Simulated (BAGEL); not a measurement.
**PBE0/cc-pVTZ (density fitting with cc-pvqz-jkfit) run of CSe (SMILES [C][Se])**

What is the energy change on altering one bond length of CSe at PBE0/cc-pVTZ (density fitting with cc-pvqz-jkfit)? 

The calculation is run with BAGEL 1.2.2.

1 further run of the same task is left out (set aside as unsound or not needed).

### 1 The structure to begin with

CSe has 2 atoms, charge 0, and is taken as a singlet. As SMILES, `[C][Se]`. The shape is that of a PBE0-D4/def2-TZVP optimisation.

Bond lengths: C1–Se2 1.671 Å.

### 2 A single-point energy at PBE0/cc-pVTZ (density fitting with cc-pvqz-jkfit)

Input file input.json:

```json
{ "bagel": [

{
  "title": "molecule",
  "basis": "cc-pvtz.json",
  "df_basis": "cc-pvqz-jkfit",
  "angstrom": "true",
  "geometry": [
    { "atom": "C", "xyz": [       0.000000,       0.000000,      -0.008520 ] },
    { "atom": "Se", "xyz": [       0.000000,       0.000000,       1.662780 ] }
  ]
},

{ "title": "ks", "xc_func": "pbe0" },

{ "title": "print", "file": "orbitals.molden", "orbitals": "true" }

]}
```

The basis set cc-pVTZ is read from a file made from the Basis Set Exchange's data (not shown).

Run with:

```
$ BAGEL_NUM_THREADS=1 BAGEL input.json > input.out
```

The program printed:

```text
* using 1 threads per process

  ===============================================================
  ===============================================================

  *** Geometry ***

  { "atom" : "C", "xyz" : [      0.000000,      0.000000,     -0.016100 ] },
  { "atom" : "Se", "xyz" : [      0.000000,      0.000000,      3.142199 ] },

  Number of auxiliary basis functions:      324

  Since a DF basis is specified, we compute 2- and 3-index integrals:
    o Being stored without compression. Storage requirement is 0.014 GB

  Number of basis functions:       73
  Number of electrons      :       40

    * METHOD: MOLECULE                             0.10

  *** Kohn-Sham DFT ***

    * Removing 1888 points whose weight is below 1.00e-10
    * Grid points: 27924

  === Nuclear Repulsion ===
    64.5917255889

       - DIIS with orbital gradients will be used.

  === KS iteration (pbe0 / cc-pvtz.json) ===
      0      -2411.76430165          0.09741252           0.08
      1      -2301.02928893          0.49197382           0.06
      2      -2414.94953225          0.12541513           0.06
      3      -2325.78060147          0.45247426           0.06
      4      -2420.02714982          0.32427364           0.06
      5      -2365.45785151          0.60213328           0.06
      6      -2423.94301854          0.28550561           0.06
      7      -2428.96189620          0.18088765           0.06
      8      -2430.03055871          0.12756023           0.06
      9      -2439.04686872          0.02830184           0.06
     10      -2439.23852775          0.01290212           0.06
     11      -2439.27131092          0.00435034           0.06
     12      -2439.27508523          0.00172794           0.06
     13      -2439.27575387          0.00034280           0.06
     14      -2439.27577886          0.00009416           0.06
     15      -2439.27578148          0.00000899           0.06
     16      -2439.27578150          0.00000081           0.06
     17      -2439.27578150          0.00000017           0.06
     18      -2439.27578150          0.00000006           0.06
     19      -2439.27578150          0.00000004           0.06
     20      -2439.27578150          0.00000001           0.06
    * SCF iteration converged.

    * Permanent dipole moment:
           (   -0.000000,     0.000000,    -0.830036) a.u.

    * METHOD: KS                                   1.34

    * METHOD: PRINT                                0.01

  ===============================================================
```

It took 1.6 s on 1 thread of Arm Neoverse V2, shared host; peak memory 0.14 GiB.

### 3 The distorted shape, same level

Input file input.json:

```json
{ "bagel": [

{
  "title": "molecule",
  "basis": "cc-pvtz.json",
  "df_basis": "cc-pvqz-jkfit",
  "angstrom": "true",
  "geometry": [
    { "atom": "C", "xyz": [    0.000000,    0.000000,   -0.259220 ] },
    { "atom": "Se", "xyz": [    0.000000,    0.000000,    1.662780 ] }
  ]
},
{ "title": "ks", "xc_func": "pbe0", "charge": 0 },
{ "title": "print", "file": "orbitals.molden", "orbitals": "true" }

]}
```

The basis set cc-pVTZ is read from a file made from the Basis Set Exchange's data (not shown).

Run with:

```
$ BAGEL_NUM_THREADS=1 BAGEL input.json > input.out
```

The program printed:

```text
* using 1 threads per process

  ===============================================================
  ===============================================================

  *** Geometry ***

  { "atom" : "C", "xyz" : [      0.000000,      0.000000,     -0.489855 ] },
  { "atom" : "Se", "xyz" : [      0.000000,      0.000000,      3.142199 ] },

  Number of auxiliary basis functions:      324

  Since a DF basis is specified, we compute 2- and 3-index integrals:
    o Being stored without compression. Storage requirement is 0.014 GB

  Number of basis functions:       73
  Number of electrons      :       40

    * METHOD: MOLECULE                             0.10

  *** Kohn-Sham DFT ***

    * Removing 1705 points whose weight is below 1.00e-10
    * Grid points: 28107

  === Nuclear Repulsion ===
    56.1665717881

       - DIIS with orbital gradients will be used.

  === KS iteration (pbe0 / cc-pvtz.json) ===
      0      -2412.00056243          0.09030987           0.08
      1      -2294.36048758          0.46839927           0.07
      2      -2378.52591670          0.10409078           0.06
      3      -2280.11088821          0.43475436           0.06
      4      -2286.98388485          0.41051481           0.06
      5      -2291.20037034          0.38872230           0.06
      6      -2290.41175948          0.38977383           0.06
      7      -2286.92644162          0.40277343           0.06
      8      -2415.61381324          0.10222995           0.06
      9      -2326.14187327          0.47237460           0.06
     10      -2384.80193166          0.43741686           0.06
     11      -2348.11698770          0.59718206           0.06
     12      -2360.08551556          0.53176990           0.06
     13      -2332.86807735          0.52756471           0.06
     14      -2416.83650592          0.10986724           0.06
     15      -2349.39804348          0.57410107           0.06
     16      -2320.95605868          0.39384278           0.06
     17      -2364.08938371          0.59393651           0.06
     18      -2353.09835531          0.56932922           0.06
     19      -2335.30812705          0.54120536           0.06
     20      -2415.94278304          0.10926496           0.06
     21      -2425.96974738          0.19503425           0.06
     22      -2431.04574437          0.17088063           0.06
     23      -2429.76004032          0.15107129           0.06
     24      -2434.11802966          0.12077633           0.06
     25      -2438.41003278          0.05290253           0.06
     26      -2438.11608668          0.05522744           0.06
     27      -2439.20372430          0.01247830           0.06
     28      -2439.23169966          0.00648827           0.06
     29      -2439.23486895          0.00551340           0.06
     30      -2439.24024786          0.00225764           0.06
     31      -2439.24118865          0.00090582           0.06
     32      -2439.24137725          0.00005515           0.06
     33      -2439.24137853          0.00002102           0.06
     34      -2439.24137864          0.00000678           0.06
     35      -2439.24137865          0.00000170           0.06
     36      -2439.24137865          0.00000012           0.06
     37      -2439.24137865          0.00000005           0.06
     38      -2439.24137865          0.00000002           0.06
     39      -2439.24137865          0.00000000           0.06
    * SCF iteration converged.

    * Permanent dipole moment:
           (   -0.000000,     0.000000,    -0.466794) a.u.

    * METHOD: KS                                   2.50

    * METHOD: PRINT                                0.01

  ===============================================================
```

Run time: 2.8 s. Hardware: 1 thread of Arm Neoverse V2, shared host; peak memory 0.14 GiB.

### 4 Summary of results

At PBE0/cc-pVTZ (density fitting with cc-pvqz-jkfit):

| quantity | value |
| --- | --- |
| first shape: total energy | -2439.27578 Eh |
| first shape: dipole moment | 2.11 D |
| first shape: HOMO energy | -8.52 eV |
| first shape: LUMO energy | -2.47 eV |
| first shape: HOMO–LUMO gap | 6.05 eV |
| distorted shape: total energy | -2439.24138 Eh |
| distorted shape: dipole moment | 1.19 D |
| distorted shape: HOMO energy | -8.54 eV |
| distorted shape: LUMO energy | -3.34 eV |
| distorted shape: HOMO–LUMO gap | 5.19 eV |
| energy change with the C1–Se2 bond stretched from 1.671 to 1.922 Å | 0.936 eV |

In words: With the C1–Se2 bond stretched from 1.671 to 1.922 Å the energy rises by 0.94 eV (90.3 kJ/mol).
